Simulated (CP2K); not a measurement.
# C9H18O (2-nonanone), step by step, part 2 of 3

CP2K 2026.2. Earlier steps stand in the parts before.

## 3. The doublet cation: energy and forces at MNDO (run 2)

Input file mol.inp:

```
&GLOBAL
    PROJECT mol
    RUN_TYPE ENERGY_FORCE
    PRINT_LEVEL MEDIUM
&END

&FORCE_EVAL
    METHOD Quickstep
    &DFT
        CHARGE 1
        MULTIPLICITY 2
        LSD T
        &QS
            METHOD MNDO
            EPS_DEFAULT 1.0E-10
            &SE
                &COULOMB
                    CUTOFF [angstrom] 50
                    RC_RANGE [angstrom] 0
                &END
                &EXCHANGE
                    CUTOFF [angstrom] 50
                    RC_RANGE [angstrom] 0
                &END
            &END
        &END
        &POISSON
            PERIODIC NONE
            POISSON_SOLVER ANALYTIC
        &END
        &SCF
            SCF_GUESS ATOMIC
            EPS_SCF 1.0E-07
            MAX_SCF 100
            &DIAGONALIZATION
                ALGORITHM STANDARD
            &END
            &MIXING
                METHOD DIRECT_P_MIXING
                ALPHA 0.4
            &END
        &END
        &PRINT
            &MOMENTS
                PERIODIC F
                REFERENCE COM
                MAX_MOMENT 1
            &END
            &MO ON
                ENERGIES T
                OCCUPATION_NUMBERS T
                NDIGITS 6
                &EACH
                    QS_SCF 0
                &END
                ADD_LAST NUMERIC
            &END
            &HIRSHFELD OFF
            &END
        &END
    &END
    &SUBSYS
        &CELL
            ABC 12.6 12.5 17.2
            PERIODIC NONE
        &END
        &COORD
            C      4.672556     7.121126    12.020792
            C      5.543648     5.969141    11.515184
            C      6.629872     6.315054    10.477659
            C      6.129487     6.683863     9.066161
            C      7.259601     6.809774     8.024397
            C      6.851096     7.323427     6.629321
            C      5.958582     6.436722     5.741245
            C      6.466755     5.015647     5.449849
            C      7.656128     4.839478     4.507126
            O      5.912272     4.039342     5.945959
            H      3.983466     7.499345    11.239045
            H      4.048788     6.779973    12.873390
            H      5.282699     7.975692    12.377242
            H      6.060490     5.518384    12.395991
            H      4.884174     5.166608    11.111924
            H      7.258439     7.146234    10.872486
            H      7.304651     5.429431    10.404880
            H      5.571891     7.646863     9.114550
            H      5.399112     5.915914     8.725733
            H      8.031372     7.518355     8.409447
            H      7.777177     5.829380     7.922339
            H      6.329143     8.302400     6.745425
            H      7.789107     7.555166     6.071416
            H      4.938569     6.383123     6.185288
            H      5.827034     6.957135     4.762882
            H      8.604536     4.981626     5.064245
            H      7.675688     3.826784     4.057083
            H      7.628170     5.571793     3.676320
        &END
        &TOPOLOGY
            &CENTER_COORDINATES
            &END
        &END
    &END
    &PRINT
        &FORCES ON
        &END
    &END
&END
```

Launch:

```sh
OMP_NUM_THREADS=1 cp2k.psmp -i mol.inp > mol.out 2>&1
```

Log:

```text
CP2K| version string:                                       CP2K version 2026.2
 CP2K| Input file name                                                   mol.inp

 GLOBAL| Basis set file name                                           BASIS_SET
 GLOBAL| Potential file name                                           POTENTIAL
 GLOBAL| Coordinate file name                                      __STD_INPUT__
 GLOBAL| Method name                                                        CP2K
 GLOBAL| Project name                                                        mol
 GLOBAL| Run type                                                   ENERGY_FORCE
 GLOBAL| FFT library                                                       FFTW3
 GLOBAL| Diagonalization library                                       ScaLAPACK
 GLOBAL| Global print level                                               MEDIUM
 GLOBAL| Total number of message passing processes                             1
 GLOBAL| Number of threads for this process                                    1
 GLOBAL| CPU model name                                                  UNKNOWN

 CELL| Volume [angstrom^3]:                                          2709.000000
 CELL| Vector a [angstrom]:      12.600     0.000     0.000   |a| =    12.600000
 CELL| Vector b [angstrom]:       0.000    12.500     0.000   |b| =    12.500000
 CELL| Vector c [angstrom]:       0.000     0.000    17.200   |c| =    17.200000
 CELL| Angle (b,c), alpha [degree]:                                    90.000000
 CELL| Angle (a,c), beta  [degree]:                                    90.000000
 CELL| Angle (a,b), gamma [degree]:                                    90.000000
 CELL| Numerically orthorhombic:                                             YES
 CELL| Periodicity                                                          NONE

 GENERATE|  Preliminary Number of Bonds generated:                             0
 GENERATE|  Achieved consistency in connectivity generation.

                                   2008 - 2015

 SEMIEMPIRICAL|                             Coulomb Integral cutoff/taper values
 SEMIEMPIRICAL| Cutoff [a.u.]                                             94.486
 SEMIEMPIRICAL| Taper  [a.u.]                                             94.486
 SEMIEMPIRICAL| Range  [a.u.]                                              0.000

 SEMIEMPIRICAL|                            Exchange Integral cutoff/taper values
 SEMIEMPIRICAL| Cutoff [a.u.]                                             94.486
 SEMIEMPIRICAL| Taper  [a.u.]                                             94.486
 SEMIEMPIRICAL| Range  [a.u.]                                              0.000

 ATOMIC KIND INFORMATION

  1. Atomic kind: C                                     Number of atoms:       9

     Orbital Basis Set                                             Carbon_STO-6G

       Number of orbital shell sets:                                           2
       Number of orbital shells:                                               2
       Number of primitive Cartesian functions:                               12
       Number of Cartesian basis functions:                                    4
       Number of spherical basis functions:                                    4
       Norm type:                                                              2

     AE Potential information for                                         Carbon
       Gaussian exponent of the core charge distribution:               3.373250
       Electronic configuration (s p d ...):                       2   2   0   0

  2. Atomic kind: O                                     Number of atoms:       1

     Orbital Basis Set                                             Oxygen_STO-6G

       Number of orbital shell sets:                                           2
       Number of orbital shells:                                               2
       Number of primitive Cartesian functions:                               12
       Number of Cartesian basis functions:                                    4
       Number of spherical basis functions:                                    4
       Norm type:                                                              2

     AE Potential information for                                         Oxygen
       Gaussian exponent of the core charge distribution:               3.753049
       Electronic configuration (s p d ...):                       2   4   0   0

  3. Atomic kind: H                                     Number of atoms:      18

     Orbital Basis Set                                           Hydrogen_STO-6G

       Number of orbital shell sets:                                           1
       Number of orbital shells:                                               1
       Number of primitive Cartesian functions:                                6
       Number of Cartesian basis functions:                                    1
       Number of spherical basis functions:                                    1
       Norm type:                                                              2

     AE Potential information for                                       Hydrogen
       Gaussian exponent of the core charge distribution:              12.500000
       Electronic configuration (s p d ...):                       1   0   0   0

 MOLECULE KIND INFORMATION

 All atoms are their own molecule, skipping detailed information

 TOTAL NUMBERS AND MAXIMUM NUMBERS

[... 67 lines left out ...]
  Step     Update method      Time    Convergence         Total energy    Change
[... 34 lines left out ...]
    34 DIIS/Diag.  0.20E-03    0.0     0.01679350       -63.1446112982 -5.90E-05
    35 DIIS/Diag.  0.17E-03    0.0     0.00415822       -63.1447609470 -1.50E-04
    36 DIIS/Diag.  0.18E-03    0.0     0.00672076       -63.1447327287  2.82E-05
    37 DIIS/Diag.  0.18E-03    0.0     0.00283673       -63.1447932864 -6.06E-05
    38 DIIS/Diag.  0.16E-03    0.0     0.00319416       -63.1448127902 -1.95E-05
    39 DIIS/Diag.  0.16E-03    0.0     0.00239305       -63.1447889892  2.38E-05
    40 DIIS/Diag.  0.16E-03    0.0     0.00474011       -63.1448067430 -1.78E-05
    41 DIIS/Diag.  0.15E-03    0.0     0.00338389       -63.1448449431 -3.82E-05
    42 DIIS/Diag.  0.16E-03    0.0     0.00332100       -63.1448199438  2.50E-05
    43 DIIS/Diag.  0.14E-03    0.0     0.00366024       -63.1448390990 -1.92E-05
    44 DIIS/Diag.  0.14E-03    0.0     0.00212226       -63.1448634360 -2.43E-05
    45 DIIS/Diag.  0.14E-03    0.0     0.00229805       -63.1448763237 -1.29E-05
    46 DIIS/Diag.  0.14E-03    0.0     0.00480100       -63.1448905713 -1.42E-05
    47 DIIS/Diag.  0.14E-03    0.0     0.00403945       -63.1449208921 -3.03E-05
    48 DIIS/Diag.  0.13E-03    0.0     0.00952706       -63.1449435855 -2.27E-05
    49 DIIS/Diag.  0.98E-04    0.0     0.00362402       -63.1449880312 -4.44E-05
    50 DIIS/Diag.  0.68E-04    0.0     0.00713397       -63.1450027165 -1.47E-05
    51 DIIS/Diag.  0.80E-04    0.0     0.00121619       -63.1450260368 -2.33E-05
    52 DIIS/Diag.  0.73E-04    0.0     0.00233676       -63.1450224528  3.58E-06
    53 DIIS/Diag.  0.68E-04    0.0     0.00245911       -63.1450174162  5.04E-06
    54 DIIS/Diag.  0.63E-04    0.0     0.00027139       -63.1450084976  8.92E-06
    55 DIIS/Diag.  0.65E-04    0.0     0.00380668       -63.1450099543 -1.46E-06
    56 DIIS/Diag.  0.80E-04    0.0     0.00008172       -63.1450170332 -7.08E-06
    57 DIIS/Diag.  0.81E-04    0.0     0.00106011       -63.1450169318  1.01E-07
    58 DIIS/Diag.  0.77E-04    0.0     0.00937035       -63.1450196148 -2.68E-06
    59 DIIS/Diag.  0.57E-04    0.0     0.00035348       -63.1450391791 -1.96E-05
    60 DIIS/Diag.  0.64E-04    0.0     0.00434833       -63.1450375661  1.61E-06
    61 DIIS/Diag.  0.58E-04    0.0     0.00073458       -63.1450337204  3.85E-06
    62 DIIS/Diag.  0.56E-04    0.0     0.00157004       -63.1450351790 -1.46E-06
    63 DIIS/Diag.  0.58E-04    0.0     0.00093544       -63.1450323664  2.81E-06
    64 DIIS/Diag.  0.61E-04    0.0     0.00133193       -63.1450325382 -1.72E-07
    65 DIIS/Diag.  0.72E-04    0.0     0.00151623       -63.1450376000 -5.06E-06
    66 DIIS/Diag.  0.51E-04    0.0     0.00368407       -63.1450312530  6.35E-06
    67 DIIS/Diag.  0.41E-04    0.0     0.00279896       -63.1450380332 -6.78E-06
    68 DIIS/Diag.  0.33E-04    0.0     0.00110173       -63.1450417049 -3.67E-06
    69 DIIS/Diag.  0.28E-04    0.0     0.00083238       -63.1450428684 -1.16E-06
    70 DIIS/Diag.  0.18E-04    0.0     0.00016780       -63.1450436768 -8.08E-07
    71 DIIS/Diag.  0.17E-04    0.0     0.00019201       -63.1450438228 -1.46E-07
    72 DIIS/Diag.  0.16E-04    0.0     0.00035511       -63.1450440166 -1.94E-07
    73 DIIS/Diag.  0.17E-04    0.0     0.00037443       -63.1450436551  3.62E-07
    74 DIIS/Diag.  0.17E-04    0.0     0.00007357       -63.1450433121  3.43E-07
    75 DIIS/Diag.  0.17E-04    0.0     0.00010059       -63.1450432706  4.16E-08
    76 DIIS/Diag.  0.17E-04    0.0     0.00031560       -63.1450433167 -4.62E-08
    77 DIIS/Diag.  0.16E-04    0.0     0.00049392       -63.1450435414 -2.25E-07
    78 DIIS/Diag.  0.15E-04    0.0     0.00031548       -63.1450439010 -3.60E-07
    79 DIIS/Diag.  0.14E-04    0.0     0.00017404       -63.1450441201 -2.19E-07
    80 DIIS/Diag.  0.14E-04    0.0     0.00000509       -63.1450440316  8.85E-08
    81 DIIS/Diag.  0.14E-04    0.0     0.00014901       -63.1450440306  9.52E-10
    82 DIIS/Diag.  0.15E-04    0.0     0.00044468       -63.1450439783  5.23E-08
    83 DIIS/Diag.  0.13E-04    0.0     0.00052804       -63.1450441370 -1.59E-07
    84 DIIS/Diag.  0.12E-04    0.0     0.00007874       -63.1450443382 -2.01E-07
    85 DIIS/Diag.  0.11E-04    0.0     0.00040311       -63.1450443738 -3.56E-08
    86 DIIS/Diag.  0.12E-04    0.0     0.00014901       -63.1450441765  1.97E-07
    87 DIIS/Diag.  0.12E-04    0.0     0.00025610       -63.1450441939 -1.74E-08
    88 DIIS/Diag.  0.12E-04    0.0     0.00047738       -63.1450442977 -1.04E-07
    89 DIIS/Diag.  0.11E-04    0.0     0.00067433       -63.1450444847 -1.87E-07
    90 DIIS/Diag.  0.93E-05    0.0     0.00027404       -63.1450447514 -2.67E-07
    91 DIIS/Diag.  0.81E-05    0.0     0.00060403       -63.1450448440 -9.26E-08
    92 DIIS/Diag.  0.52E-05    0.0     0.00010743       -63.1450449999 -1.56E-07
    93 DIIS/Diag.  0.46E-05    0.0     0.00002708       -63.1450450282 -2.83E-08
    94 DIIS/Diag.  0.46E-05    0.0     0.00032867       -63.1450450216  6.62E-09
    95 DIIS/Diag.  0.48E-05    0.0     0.00008360       -63.1450450364 -1.49E-08
    96 DIIS/Diag.  0.44E-05    0.0     0.00001972       -63.1450450391 -2.62E-09
    97 DIIS/Diag.  0.37E-05    0.0     0.00004179       -63.1450450411 -2.05E-09
    98 DIIS/Diag.  0.31E-05    0.0     0.00002263       -63.1450450466 -5.44E-09
    99 DIIS/Diag.  0.29E-05    0.0     0.00002780       -63.1450450502 -3.66E-09
   100 DIIS/Diag.  0.25E-05    0.0     0.00000875       -63.1450450560 -5.81E-09

  Leaving inner SCF loop after reaching   100 steps.

  Core-core repulsion energy [eV]:                           7246.26719051769487
  Core Hamiltonian energy [eV]:                             -2609.56472117059548
  Two-electron integral energy [eV]:                       -12709.93305801248061
  Electronic energy [eV]:                                   -8964.53125017683669

  Total energy [eV]:                                        -1718.26405965914068

  Atomic reference energy [eV]:                              1726.63248599811413
  Heat of formation [kcal/mol]:                               192.98051115743095

 *******************************************************************************
 *   ___                                                                       *
 *  /   \                                                                      *
 * [ABORT]                                                                     *
 *  \___/     SCF run NOT converged. To continue the calculation regardless,   *
 *    |             please set the keyword IGNORE_CONVERGENCE_FAILURE.         *
 *  O/|                                                                        *
 * /| |                                                                        *
 * / \                                                            qs_scf.F:702 *
 *******************************************************************************

 ===== Routine Calling Stack =====

            4 scf_env_do_scf
            3 qs_energies
            2 qs_forces
            1 CP2K

Program received signal SIGABRT: Process abort signal.

Backtrace for this error:
#0  0x4f07dfb5f957 in ???
#1  0x4f0800414cac in __pthread_kill_implementation
#2  0x4f08003bbfb7 in raise
#3  0x4f08003a5d37 in abort
#4  0x4f07e0232d83 in ???
#5  0x4f07e0234297 in ???
#6  0x4f07e11099ab in ???
#7  0x4f07e1113c7b in ???
#8  0x4f07e0f8555b in ???
#9  0x4f07dfe14d13 in ???
#10  0x4f07dfc0a0cf in ???
#11  0x4f07e04e745f in ???
#12  0x4f07e04e9d0b in ???
#13  0x4f07dfc00db3 in ???
#14  0x4f07dfbfef13 in ???
#15  0x4f08003a6573 in __libc_start_call_main
#16  0x4f08003a6657 in __libc_start_main_impl
#17  0x4f07dfbff06f in ???
#18  0xffffffffffffffff in ???
```

Run time: 0.58 s. Hardware: 1 thread of Arm Neoverse V2, shared host.

The iterations ended before the threshold was met.

(Part 2 of 3 ends here.)
